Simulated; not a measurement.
# CHBr3 (SMILES BrC(Br)Br): HF/STO-3G

What is the vertical ionisation energy of CHBr3 at HF/STO-3G? 

Program for the calculation: unnamed code.

48 further runs of the same task are left out: 2 that didn't finish, 46 set aside as unsound or not needed. Runs told in other sessions of the task aren't counted.

## Step 1: Starting point

CHBr3 has 5 atoms, charge 0, and is taken as a singlet. SMILES: `BrC(Br)Br`. Geometry: relaxed at PBE0-D4/def2-TZVP.

Bond lengths: Br1–C2 1.922 Å, C2–Br3 1.922 Å, C2–Br4 1.922 Å, C2–H5 1.083 Å. Angles: Br1–C2–Br3 111.8°, Br1–C2–Br4 111.8°, Br3–C2–Br4 111.8°, Br1–C2–H5 107.1°, Br3–C2–H5 107.1°, Br4–C2–H5 107.1°.

## Step 2: The energy at HF/STO-3G

Input file molecule.yaml:

```yaml
basis:
  gaussian:
    orbitals: STO-3G
crystal:
  periodic: [false, false, false]
  atoms:
    - {symbol: Br, position_ang: [-0.678530, 0.301690, 1.738170]}
    - {symbol: C, position_ang: [0.069950, 0.097560, -0.020620]}
    - {symbol: Br, position_ang: [1.208400, -1.447050, -0.136140]}
    - {symbol: Br, position_ang: [-1.291550, 0.082940, -1.377570]}
    - {symbol: H, position_ang: [0.691730, 0.964850, -0.203840]}
total_charge: 0
hamiltonian:
  xc: hf
accuracy: high
output:
  orbitals: {seedname: orbitals}
```

Command:

```console
$ dft run molecule.yaml --threads 1 --pin off --max-ram 3480MiB --events-out events.jsonl --progress --plain --runs-dir runs
```

The program printed:

```text
Warning: RAYON_NUM_THREADS=1 ignored (pool sized by the plan → 1); use --threads N
Functional definition: HF
  name "HF"
  exchange = exact_x
  correlation = 0
863 factors; integrals over basis functions are off by at most 3.4e-9 eV
mean field evaluation 1: about -208759.5254 eV, gradient 3.7e1 eV
mean field evaluation 2: about -208759.6932 eV, gradient 3.7e1 eV
mean field evaluation 4: about -208765.1649 eV, gradient 1.6e0 eV
mean field evaluation 8: about -208765.1797 eV, gradient 4.3e-4 eV
mean field -208765.17968261 eV, -7671.9788472146 hartree, gradient 8.4e-9 eV, S^2 0.000000; 0 other end points of the search recorded, 0 dependent functions left out
reference -208765.17968261 eV, -7671.9788472146 hartree; 56, 56 occupied and 4, 4 virtual orbitals, 863 factors
Total energy: -208765.17968261 eV, -7671.9788472146 hartree
```

Wall time 1.1 s (1 thread of Arm Neoverse V2, shared host); peak memory 0.15 GiB.

## Step 3: The doublet cation at the same level

Input file in.yaml:

```yaml
crystal:
  periodic: [false, false, false]
  atoms:
    - {symbol: Br, position_ang: [-0.678530, 0.301690, 1.738170]}
    - {symbol: C, position_ang: [0.069950, 0.097560, -0.020620]}
    - {symbol: Br, position_ang: [1.208400, -1.447050, -0.136140]}
    - {symbol: Br, position_ang: [-1.291550, 0.082940, -1.377570]}
    - {symbol: H, position_ang: [0.691730, 0.964850, -0.203840]}
basis:
  gaussian:
    orbitals: STO-3G
total_charge: 1
magnetization:
  spin_polarized: true
  initial_magnetization: 1
hamiltonian:
  xc: hf
accuracy: high
output:
  orbitals: {seedname: orbitals}
```

Command:

```console
$ dft run in.yaml --threads 1 --pin off --max-ram 3480MiB --events-out events.jsonl --progress --plain --runs-dir runs
```

The program printed (excerpt; [...] marks lines left out):

```text
Warning: RAYON_NUM_THREADS=1 ignored (pool sized by the plan → 1); use --threads N
[... 2 set-up lines as earlier in the session ...]
[...]
863 factors; integrals over basis functions are off by at most 3.4e-9 eV
[...]
mean field -208757.00251112 eV, -7671.6783417053 hartree, gradient 2.8e-8 eV, S^2 0.755067; 10 other end points of the search recorded, 0 dependent functions left out
reference -208757.00251112 eV, -7671.6783417053 hartree; 56, 55 occupied and 4, 5 virtual orbitals, 863 factors
Total energy: -208757.00251112 eV, -7671.6783417053 hartree
```

Wall time 25 s (1 thread of Arm Neoverse V2, shared host); peak memory 0.27 GiB.

## Step 4: What came out

Level: HF/STO-3G.

```
                                          quantity           value
                       singlet CHBr3: total energy  -7671.97885 Eh
                        singlet CHBr3: HOMO energy        -8.75 eV
                        singlet CHBr3: LUMO energy         7.14 eV
                      singlet CHBr3: HOMO–LUMO gap        15.88 eV
                      doublet cation: total energy  -7671.67834 Eh
doublet cation: HOMO energy (highest over α and β)       -14.29 eV
 doublet cation: LUMO energy (lowest over α and β)        -7.33 eV
                              doublet cation: ⟨S²⟩           0.755
vertical ionisation energy (to the doublet cation)        8.177 eV
```

In words: Removing an electron at fixed nuclei costs 8.18 eV (189 kcal/mol). −ε(HOMO) before ionisation, 8.75 eV, is 0.57 eV above this ionisation energy. In a minimal basis such a difference can be off by several eV, whatever the method.
